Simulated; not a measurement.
C2H8SSi, SMILES C[SiH](C)S: vertical energies of changing the electron count, run with the DFT code, driven from Python.

`ip_c2h8ssi.py`:
```python
from dataclasses import dataclass

import dft as az


@dataclass(frozen=True)
class RunConfig:
    basis: str = "def2-SVPD"
    xc: str = "HF"


opts = RunConfig()


def energy_of(molecule, charge=0, unpaired=0):
    calc = (
        molecule.calculation()
        .basis(gaussian=opts.basis)
        .functional(opts.xc)
    )
    if charge:
        calc = calc.charge(charge)
    if unpaired:
        calc = calc.spin("collinear", total=unpaired)
    report = calc.run(threads=1).report
    if report["published_state_doubts"]:
        print("  doubts:", report["published_state_doubts"])
    return report["free_energy_ev"]

geometry_ang = [
    ("C", (-0.6279, 1.0069, -1.1914)),
    ("Si", (-0.4442, -0.1093, 0.2156)),
    ("C", (1.2629, -0.0959, 0.837)),
    ("S", (-0.8432, -2.0884, -0.4355)),
    ("H", (-1.7041, 1.0173, -1.5907)),
    ("H", (-0.4591, 2.0989, -0.9093)),
    ("H", (0.0118, 0.8026, -2.0344)),
    ("H", (-1.3369, 0.253, 1.3094)),
    ("H", (1.5793, 0.9139, 1.2546)),
    ("H", (1.4216, -0.7971, 1.7058)),
    ("H", (1.998, -0.3775, 0.0898)),
    ("H", (-0.7812, -2.6796, 0.7831)),
]
system = az.Crystal.molecule()
for symbol, xyz in geometry_ang:
    system = system.atom(symbol, xyz)

parent = energy_of(system, 0, 0)
cation = energy_of(system, 1, 1)
print(f"E(N)   = {parent:.5f} eV")
print(f"E(N-1) = {cation:.5f} eV  (1 unpaired)")
print(f"vertical ionisation energy {cation - parent:.3f} eV")
```

What does it cost to change the electron count at this fixed geometry?

At this unrelaxed geometry removing an electron costs 8.49 eV.

The run itself:

Running `python ip_c2h8ssi.py` prints:
```text
E(N)   = -20861.19118 eV
E(N-1) = -20852.70225 eV  (1 unpaired)
vertical ionisation energy 8.489 eV
```

Caveats:
- Total energies depend on the basis set; only differences at equal settings carry meaning.
- The geometry is a force-field or estimated start, not a minimum of this method, and the basis set is short of its limit. All parts are taken at fixed geometry, without zero-point energy. At an unrelaxed start these energies can be a whole eV from those at the minimum, and a small affinity can change sign.
- Hartree-Fock leaves correlation out, so bond, atomisation and ionisation energies come out well too low.
- The whole script took 12 s on 1 thread of Arm Neoverse V1 (shared host), peak memory 0.49 GiB.
